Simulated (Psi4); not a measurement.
# CH3Cl2Pb− (SMILES [CH3][Pb-]([Cl])[Cl]): B3LYP/def2-SVP (core potential)

Aim: the vertical ionisation energy of CH3Cl2Pb− at B3LYP/def2-SVP (core potential), from 2 runs. 

Program for the calculation: Psi4 1.11.

2 further runs of the same task are left out: 2 set aside as unsound or not needed.

## Step 1: The molecule

The species is CH3Cl2Pb− (7 atoms), meant as a singlet with charge -1. As SMILES, `[CH3][Pb-]([Cl])[Cl]`. The shape comes from GFN2-xTB, which is rough for such elements, and wasn't checked as a minimum.

Bond lengths: C1–Pb2 2.401 Å, Pb2–Cl3 2.608 Å, Pb2–Cl4 2.609 Å, C1–H5 1.091 Å, C1–H6 1.085 Å, C1–H7 1.085 Å. Angles: C1–Pb2–Cl3 96.4°, C1–Pb2–Cl4 96.3°, Cl3–Pb2–Cl4 107.3°, Pb2–C1–H5 109.8°, Pb2–C1–H6 112.2°, Pb2–C1–H7 112.6°, H5–C1–H6 107.4°, H5–C1–H7 107.3°, H6–C1–H7 107.3°.

## Step 2: Energy and gradient at B3LYP/def2-SVP (core potential)

The input, ch3cl2pb.py:

```python
import psi4

psi4.set_memory('1600 MB')
psi4.set_num_threads(1)
psi4.core.set_output_file('run.log', False)

m = psi4.geometry("""
-1 1
C     -1.033460    -0.001700    -0.010310
Pb     1.161720     0.001720    -0.982990
Cl     2.046150    -2.096670     0.289000
Cl     2.035410     2.105320     0.288230
H     -1.782520    -0.144760    -0.789970
H     -1.261030     0.933400     0.491200
H     -1.166290    -0.797300     0.714840
units angstrom
symmetry c1
no_reorient
no_com
""")

psi4.set_options(dict(puream=True, e_convergence=1e-09, d_convergence=1e-08, scf_type='pk', dft_radial_points=99, dft_spherical_points=590))

e_tot, wfn = psi4.gradient('b3lyp/def2-SVP', return_wfn=True)
print('gradient / Eh bohr^-1')
print(e_tot.np.round(6))
print(f'energy = {wfn.energy():.10f} Eh')
for k, v in sorted(psi4.core.scalar_variables().items()):
    print(f'{k:45s} {v:18.10f}')
```

Run with:

```console
$ python ch3cl2pb.py
```

run.log (excerpt; [...] marks lines left out):

```text
[...]
    !!!  WARNING: ECP capability is in beta. Please check occupations closely.  !!!
[...]
  Running in c1 symmetry.
[...]
  Nuclear repulsion =  280.760176860562240
[...]
  Multiplicity = 1
[...]
  Nalpha       = 33
  Nbeta        = 33
[...]
    Number of basis functions: 91
[...]
   @RKS iter   1: -1152.71345816128246   -1.49216e+00   9.40232e-03 ADIIS/DIIS
[...]
   @RKS iter  12: -1153.12363117193627    4.54747e-13   3.98964e-09 DIIS
[...]
    Orbital Energies [Eh]
    ---------------------
    Doubly Occupied:
       1A   -101.262636     2A   -101.262454     3A    -10.001528
       4A     -9.215500     5A     -9.215317     6A     -6.980758
       7A     -6.980580     8A     -6.976958     9A     -6.976777
      10A     -6.976524    11A     -6.976336    12A     -5.317642
      13A     -3.152736    14A     -3.152180    15A     -3.146301
      16A     -0.668966    17A     -0.663228    18A     -0.659830
      19A     -0.656472    20A     -0.656020    21A     -0.570372
      22A     -0.560333    23A     -0.501308    24A     -0.307705
      25A     -0.230397    26A     -0.227105    27A     -0.138565
      28A     -0.122696    29A     -0.112011    30A     -0.099456
      31A     -0.098427    32A     -0.094507    33A     -0.047201
[...]
  @RKS Final Energy: -1153.12363117193627
   => Energetics <=
    Nuclear Repulsion Energy =            280.7601768605622397
    One-Electron Energy =               -2234.1778928906533110
    Two-Electron Energy =                 864.4757916144981209
    DFT Exchange-Correlation Energy =     -64.1817067563433739
    Empirical Dispersion Energy =           0.0000000000000000
    VV10 Nonlocal Energy =                  0.0000000000000000
    Total Energy =                      -1153.1236311719362675
[...]
 Multipole Moments:
 ------------------------------------------------------------------------------------
     Multipole            Electronic (a.u.)      Nuclear  (a.u.)        Total (a.u.)
 ------------------------------------------------------------------------------------
 L = 1.  Multiply by 2.5417464519 to convert [e a0] to [Debye]
 Dipole X            :       -162.7233439          159.7456548           -2.9776892
 Dipole Y            :         -0.3221795            0.3137512           -0.0084283
 Dipole Z            :         21.1784973          -21.6537292           -0.4752319
 Magnitude           :                                                    3.0153854
[...]
  -Total Gradient:
     Atom            X                  Y                   Z
    ------   -----------------  -----------------  -----------------
       1       -0.006263928410    -0.000073030572     0.002930637194
       2        0.006851096973    -0.000039880466     0.008762345380
       3       -0.001689111668     0.003716593228    -0.004584715150
       4       -0.001681821796    -0.003708848888    -0.004551010649
       5        0.005733276833     0.001640389565     0.009821971746
       6       -0.000852254342    -0.012372925145    -0.004667166947
       7       -0.002159665703     0.010837755554    -0.007720207791
[...]
```

The script printed:

```text
gradient / Eh bohr^-1
[[-6.2640e-03 -7.3000e-05  2.9310e-03]
 [ 6.8510e-03 -4.0000e-05  8.7620e-03]
 [-1.6890e-03  3.7170e-03 -4.5850e-03]
 [-1.6820e-03 -3.7090e-03 -4.5510e-03]
 [ 5.7330e-03  1.6400e-03  9.8220e-03]
 [-8.5200e-04 -1.2373e-02 -4.6670e-03]
 [-2.1600e-03  1.0838e-02 -7.7200e-03]]
energy = -1153.1236311719 Eh
CURRENT ENERGY                                  -1153.1236311719
CURRENT REFERENCE ENERGY                        -1153.1236311719
DD SOLVATION ENERGY                                 0.0000000000
DFT FUNCTIONAL TOTAL ENERGY                     -1153.1236311719
DFT TOTAL ENERGY                                -1153.1236311719
DFT VV10 ENERGY                                     0.0000000000
DFT XC ENERGY                                     -64.1817067563
GRID ELECTRONS ALPHA                               32.9999985932
GRID ELECTRONS BETA                                32.9999985932
GRID ELECTRONS TOTAL                               65.9999971865
NUCLEAR REPULSION ENERGY                          280.7601768606
ONE-ELECTRON ENERGY                             -2234.1778928907
PCM POLARIZATION ENERGY                             0.0000000000
PE ENERGY                                           0.0000000000
SCF ITERATION ENERGY                            -1153.1236311719
SCF ITERATIONS                                     12.0000000000
SCF TOTAL ENERGY                                -1153.1236311719
TWO-ELECTRON ENERGY                               864.4757916145
XC GRID RADIAL POINTS                              99.0000000000
XC GRID SPHERICAL POINTS                          590.0000000000
XC GRID TOTAL POINTS                           384705.0000000000
```

Wall time 29 s (1 thread of AMD EPYC 7R43 (Zen 3), shared host); peak memory 0.7 GiB.

## Step 3: Doublet neutral CH3Cl2Pb, same level

The input, input.json:

```json
{
 "schema_name": "qcschema_input",
 "schema_version": 1,
 "molecule": {
  "schema_name": "qcschema_molecule",
  "schema_version": 2,
  "symbols": ["C", "Pb", "Cl", "Cl", "H", "H", "H"],
  "geometry": [-1.95295636, -0.00321253, -0.01948308, 2.19533263, 0.00325033, -1.85758188, 3.86666311, -3.96213207, 0.54613085, 3.84636745, 3.9784782, 0.54467576, -3.36847461, -0.27355675, -1.49282695, -2.38300133, 1.76387036, 0.92823347, -2.20396868, -1.50667864, 1.35085182],
  "molecular_charge": 0,
  "molecular_multiplicity": 2,
  "fix_symmetry": "c1"
 },
 "driver": "gradient",
 "model": {
  "method": "b3lyp",
  "basis": "def2-SVP"
 },
 "keywords": {
  "reference": "uks",
  "puream": true,
  "e_convergence": 1e-09,
  "d_convergence": 1e-08,
  "scf_type": "pk",
  "dft_radial_points": 99,
  "dft_spherical_points": 590,
  "maxiter": 100,
  "scf_properties": ["LOWDIN_CHARGES", "MULLIKEN_CHARGES", "QUADRUPOLE"]
 }
}
```

Run with:

```console
$ psi4 --qcschema input.json -n 1 --memory 1600MB
```

stdout (excerpt; [...] marks lines left out):

```text
[...]
    !!!  WARNING: ECP capability is in beta. Please check occupations closely.  !!!
[...]
  Running in c1 symmetry.
[...]
  Nuclear repulsion =  280.760177241920758
[...]
  Multiplicity = 2
[...]
  Nalpha       = 33
  Nbeta        = 32
[...]
    Number of basis functions: 91
[...]
   @UKS iter   1: -1152.65975505696338   -1.43782e+00   8.36925e-03 DIIS/ADIIS
[...]
   @UKS iter  16: -1153.00063787566910   -3.18323e-12   3.10567e-09 DIIS
[...]
   @S^2 Observed:                7.593672507E-01
[...]
  @UKS Final Energy: -1153.00063787566910
   => Energetics <=
    Nuclear Repulsion Energy =            280.7601772419207578
    One-Electron Energy =               -2220.5574029738818354
    Two-Electron Energy =                 850.7141974623557417
    DFT Exchange-Correlation Energy =     -63.9176096060637278
    Empirical Dispersion Energy =           0.0000000000000000
    VV10 Nonlocal Energy =                  0.0000000000000000
    Total Energy =                      -1153.0006378756690992
[...]
  Mulliken Charges: (a.u.)
   Center  Symbol    Alpha    Beta     Spin     Total
       1     C     3.35919  2.86771  0.49148 -0.22691
       2    PB    10.77535 10.56284  0.21251  0.66181
       3    CL     8.74401  8.58791  0.15610 -0.33192
       4    CL     8.74451  8.58738  0.15713 -0.33189
       5     H     0.46306  0.47287 -0.00981  0.06407
       6     H     0.45724  0.46152 -0.00428  0.08123
       7     H     0.45663  0.45976 -0.00313  0.08361
   Total alpha = 33.00000, Total beta = 32.00000, Total charge =  0.00000
  Lowdin Charges: (a.u.)
[...]
  -Total Gradient:
     Atom            X                  Y                   Z
    ------   -----------------  -----------------  -----------------
       1        0.026236845167     0.000016963690    -0.001293691460
       2       -0.006446102840    -0.000025097514    -0.021147656542
       3        0.002864738038    -0.011957536066     0.008045445382
       4        0.002825809459     0.011979902270     0.008038647040
       5       -0.002036174308     0.001453878586     0.011914044163
       6       -0.010744764386    -0.013999208062    -0.001027041207
       7       -0.012744153130     0.012530728959    -0.004536166089
[...]
```

The result, in JSON:

```text
{
 "driver": "gradient",
 "model": {
  "method": "b3lyp",
  "basis": "def2-SVP"
 },
 "success": true,
 "return_result": [0.026236845167354278, 1.696368957019765e-05, -0.0012936914601472949, -0.006446102839818742, -2.509751377145447e-05, -0.02114765654214812, 0.002864738037732323, -0.011957536065543062, 0.00804544538248455, 0.0028258094586661106, 0.011979902269716958, 0.008038647039531624, -0.002036174308310379, 0.0014538785860935856, 0.011914044163090526, -0.010744764385512452, -0.013999208061571872, -0.0010270412065624124, -0.012744153130349378, 0.012530728958694004, -0.004536166088611432],
 "properties": {
  "calcinfo_nbasis": 91,
  "calcinfo_nmo": 91,
  "calcinfo_nalpha": 33,
  "calcinfo_nbeta": 32,
  "calcinfo_natom": 7,
  "nuclear_repulsion_energy": 280.76017724192076,
  "return_energy": -1153.000637875669,
  "return_gradient": [0.026236845167354278, 1.696368957019765e-05, -0.0012936914601472949, -0.006446102839818742, -2.509751377145447e-05, -0.02114765654214812, 0.002864738037732323, -0.011957536065543062, 0.00804544538248455, 0.0028258094586661106, 0.011979902269716958, 0.008038647039531624, -0.002036174308310379, 0.0014538785860935856, 0.011914044163090526, -0.010744764385512452, -0.013999208061571872, -0.0010270412065624124, -0.012744153130349378, 0.012530728958694004, -0.004536166088611432],
  "scf_one_electron_energy": -2220.557402973882,
  "scf_two_electron_energy": 850.7141974623557,
  "scf_xc_energy": -63.91760960606373,
  "scf_dipole_moment": [-1.412611574342539, -0.004200349754032676, -1.2152069204936922],
  "scf_total_energy": -1153.000637875669,
  "scf_total_gradient": [0.026236845167354278, 1.696368957019765e-05, -0.0012936914601472949, -0.006446102839818742, -2.509751377145447e-05, -0.02114765654214812, 0.002864738037732323, -0.011957536065543062, 0.00804544538248455, 0.0028258094586661106, 0.011979902269716958, 0.008038647039531624, -0.002036174308310379, 0.0014538785860935856, 0.011914044163090526, -0.010744764385512452, -0.013999208061571872, -0.0010270412065624124, -0.012744153130349378, 0.012530728958694004, -0.004536166088611432],
  "scf_iterations": 16
 }
}
```

It took 50 s on 1 thread of AMD EPYC 7R43 (Zen 3), shared host; peak memory 0.7 GiB.

## Step 4: Outcome

At B3LYP/def2-SVP (core potential):

```
                                                                quantity           value
                                         singlet CH3Cl2Pb−: total energy  -1153.12363 Eh
                                          singlet CH3Cl2Pb−: HOMO energy        -1.28 eV
                                          singlet CH3Cl2Pb−: LUMO energy         3.63 eV
singlet CH3Cl2Pb−: HOMO–LUMO gap (to an unbound level, set by the basis)         4.91 eV
                             singlet CH3Cl2Pb−: largest force on an atom      0.693 eV/Å
                                  doublet neutral CH3Cl2Pb: total energy  -1153.00064 Eh
                                 doublet neutral CH3Cl2Pb: dipole moment          4.74 D
            doublet neutral CH3Cl2Pb: HOMO energy (highest over α and β)        -7.39 eV
             doublet neutral CH3Cl2Pb: LUMO energy (lowest over α and β)        -5.41 eV
                                          doublet neutral CH3Cl2Pb: ⟨S²⟩           0.759
                      doublet neutral CH3Cl2Pb: largest force on an atom      1.351 eV/Å
                     vertical detachment energy (to the doublet neutral)        3.347 eV
```

The vertical ionisation energy comes to 3.35 eV (323 kJ/mol). The largest force (singlet CH3Cl2Pb−) is 0.69 eV/Å: the shape isn't a stationary point for this species at this level. −ε(HOMO) before ionisation, 1.28 eV, is 2.06 eV below this ionisation energy. Mulliken charges (doublet neutral CH3Cl2Pb) run from -0.33 on Cl3 to +0.66 on Pb2.
